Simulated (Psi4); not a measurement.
# CH2FNSi (SMILES FC1=N[SiH2]1) at B2PLYP/6-311+G(d,p) (density fitting for correlation)

What is the vertical ionisation energy of CH2FNSi at B2PLYP/6-311+G** (density fitting for correlation)? 

The calculation is run with Psi4 1.11.

2 further runs of the same task are left out: 2 set aside as unsound or not needed.

**1. The molecule**

The species is CH2FNSi (6 atoms), meant as a singlet with charge 0. SMILES: `FC1=N[SiH2]1`. Geometry: relaxed at PBE0-D4/def2-TZVP.

Bond lengths: F1–C2 1.313 Å, C2–N3 1.261 Å, C2–Si4 1.766 Å, N3–Si4 1.801 Å, Si4–H5 1.477 Å, Si4–H6 1.477 Å. Angles: F1–C2–N3 128.8°, F1–C2–Si4 160.4°, N3–C2–Si4 70.8°, C2–N3–Si4 67.8°, C2–Si4–N3 41.4°, C2–Si4–H5 122.2°, C2–Si4–H6 122.2°, N3–Si4–H5 118.8°, N3–Si4–H6 118.8°, H5–Si4–H6 113.7°.

**2. A single-point energy at B2PLYP/6-311+G(d,p) (density fitting for correlation)**

File ch2fnsi.py:

```python
import psi4

psi4.set_memory('1600 MB')
psi4.set_num_threads(1)
psi4.core.set_output_file('run.log', False)

m = psi4.geometry("""
0 1
F      1.423100    -1.608300     0.851500
C      0.513000    -0.815400     0.333600
N     -0.624100    -1.110900    -0.124500
Si    -0.284400     0.654600    -0.233900
H      0.001700     1.243400    -1.557500
H     -0.987300     1.572700     0.684600
symmetry c1
no_reorient
no_com
""")

options = {'basis': '6-311+G**', 'puream': True, 'e_convergence': 1e-09, 'd_convergence': 1e-08, 'scf_type': 'pk', 'dft_radial_points': 99, 'dft_spherical_points': 590, 'num_frozen_docc': 8}
psi4.set_options(options)

result = psi4.energy("b2plyp")
print('E =', round(result, 9))
```

On the command line:

```bash
$ python ch2fnsi.py
```

run.log:

```text
[...]
  Running in c1 symmetry.
[...]
  Nuclear repulsion =  147.154559357075527
[...]
  Multiplicity = 1
[...]
  Nalpha       = 19
  Nbeta        = 19
[...]
    Number of basis functions: 108
[...]
   @RKS iter   1:  -482.72911769778108   -2.41821e-01   6.10887e-03 ADIIS/DIIS
[...]
   @RKS iter  12:  -482.91089832911956   -3.80851e-12   4.26417e-09 DIIS
[...]
    Orbital Energies [Eh]
    ---------------------
    Doubly Occupied:
       1A    -67.276523     2A    -25.398536     3A    -14.852982
       4A    -10.748305     5A     -5.680813     6A     -3.936590
       7A     -3.935742     8A     -3.933992     9A     -1.431177
      10A     -1.088485    11A     -0.718211    12A     -0.656979
      13A     -0.593227    14A     -0.573939    15A     -0.533348
      16A     -0.468814    17A     -0.444776    18A     -0.385627
      19A     -0.322870
[...]
  @RKS Final Energy:  -482.91089832911956
   => Energetics <=
    Nuclear Repulsion Energy =            147.1545593570755273
    One-Electron Energy =                -958.9272384438160088
    Two-Electron Energy =                 350.1164177358120355
    DFT Exchange-Correlation Energy =     -21.2546369781911082
    Empirical Dispersion Energy =           0.0000000000000000
    VV10 Nonlocal Energy =                  0.0000000000000000
    Total Energy =                       -482.9108983291195614
[...]
 Multipole Moments:
 ------------------------------------------------------------------------------------
     Multipole            Electronic (a.u.)      Nuclear  (a.u.)        Total (a.u.)
 ------------------------------------------------------------------------------------
 L = 1.  Multiply by 2.5417464519 to convert [e a0] to [Debye]
 Dipole X            :        -12.3792596           12.3777061           -0.0015535
 Dipole Y            :         29.9673778          -28.6537283            1.3136495
 Dipole Z            :         -8.9734235            8.7798566           -0.1935669
 Magnitude           :                                                    1.3278349
[...]
```

Standard output:

```text
E = -483.113846527
```

Run time: 18 s. Hardware: 1 thread of Intel Xeon Platinum 8488C (Sapphire Rapids), shared host; peak memory 0.59 GiB.

**3. The doublet cation at the same level**

File run.py:

```python
import psi4

psi4.set_memory('1600 MB')
psi4.set_num_threads(1)
psi4.core.set_output_file('ch2fnsi.out', False)

m = psi4.geometry("""
1 2
F      1.423100    -1.608300     0.851500
C      0.513000    -0.815400     0.333600
N     -0.624100    -1.110900    -0.124500
Si    -0.284400     0.654600    -0.233900
H      0.001700     1.243400    -1.557500
H     -0.987300     1.572700     0.684600
units angstrom
symmetry c1
no_reorient
no_com
""")

psi4.set_options({
    'basis': '6-311+G**',
    'reference': 'uks',
    'puream': True,
    'e_convergence': 1e-09,
    'd_convergence': 1e-08,
    'scf_type': 'pk',
    'dft_radial_points': 99,
    'dft_spherical_points': 590,
    'num_frozen_docc': 8,
    'maxiter': 200,
})

energy_value, wavefunction = psi4.energy('b2plyp', return_wfn=True)
print(f'b2plyp energy: {energy_value:.10f} Eh')
```

On the command line:

```bash
$ python run.py
```

ch2fnsi.out:

```text
[...]
  Running in c1 symmetry.
[...]
  Nuclear repulsion =  147.154559357075527
[...]
  Multiplicity = 2
[...]
  Nalpha       = 19
  Nbeta        = 18
[...]
    Number of basis functions: 108
[...]
   @UKS iter   1:  -482.46446874769504    2.28283e-02   4.40496e-03 DIIS/ADIIS
[...]
   @UKS iter  17:  -482.55715356924014   -8.75389e-12   8.04795e-09 DIIS
[...]
   @S^2 Observed:                7.627715846E-01
[...]
    Orbital Energies [Eh]
    ---------------------
    Alpha Occupied:
       1A    -67.548908     2A    -25.657579     3A    -15.190630
       4A    -11.046209     5A     -5.951660     6A     -4.210304
       7A     -4.205669     8A     -4.202269     9A     -1.685048
      10A     -1.405329    11A     -0.979592    12A     -0.946134
      13A     -0.843403    14A     -0.843123    15A     -0.811639
      16A     -0.723884    17A     -0.723259    18A     -0.650768
      19A     -0.641562
    Alpha Virtual:
      20A     -0.236851    21A     -0.229716    22A     -0.146285
      23A     -0.140865    24A     -0.115160    25A     -0.089548
[...]
  @UKS Final Energy:  -482.55715356924014
   => Energetics <=
    Nuclear Repulsion Energy =            147.1545593570755273
    One-Electron Energy =                -948.6518842488726477
    Two-Electron Energy =                 340.0391419905271846
    DFT Exchange-Correlation Energy =     -21.0989706679702067
    Empirical Dispersion Energy =           0.0000000000000000
    VV10 Nonlocal Energy =                  0.0000000000000000
    Total Energy =                       -482.5571535692401426
[...]
 Multipole Moments:
 ------------------------------------------------------------------------------------
     Multipole            Electronic (a.u.)      Nuclear  (a.u.)        Total (a.u.)
 ------------------------------------------------------------------------------------
 L = 1.  Multiply by 2.5417464519 to convert [e a0] to [Debye]
 Dipole X            :        -12.4862904           12.3777061           -0.1085843
 Dipole Y            :         29.2353052          -28.6537283            0.5815769
 Dipole Z            :         -8.9364635            8.7798566           -0.1566069
 Magnitude           :                                                    0.6120033
[...]
```

On the terminal:

```text
b2plyp energy: -482.7511172868 Eh
```

Run time: 46 s. Hardware: 1 thread of Intel Xeon Platinum 8488C (Sapphire Rapids), shared host; peak memory 0.59 GiB.

**4. Outcome**

Level: B2PLYP/6-311+G** (density fitting for correlation), 8 core orbitals frozen.

```
                                                                quantity          value
                                           singlet CH2FNSi: total energy  -483.11385 Eh
                      singlet CH2FNSi: HOMO energy (SCF part's orbitals)       -8.79 eV
                      singlet CH2FNSi: LUMO energy (SCF part's orbitals)       -0.25 eV
                    singlet CH2FNSi: HOMO–LUMO gap (SCF part's orbitals)        8.54 eV
                                            doublet cation: total energy  -482.75112 Eh
doublet cation: HOMO energy (SCF part's orbitals) (highest over α and β)      -17.29 eV
 doublet cation: LUMO energy (SCF part's orbitals) (lowest over α and β)      -10.51 eV
                                                    doublet cation: ⟨S²⟩          0.763
                      vertical ionisation energy (to the doublet cation)       9.870 eV
```

Removing an electron at fixed nuclei costs 9.87 eV (228 kcal/mol). The negative HOMO energy of the first species, 8.79 eV, lies 1.08 eV below that difference.
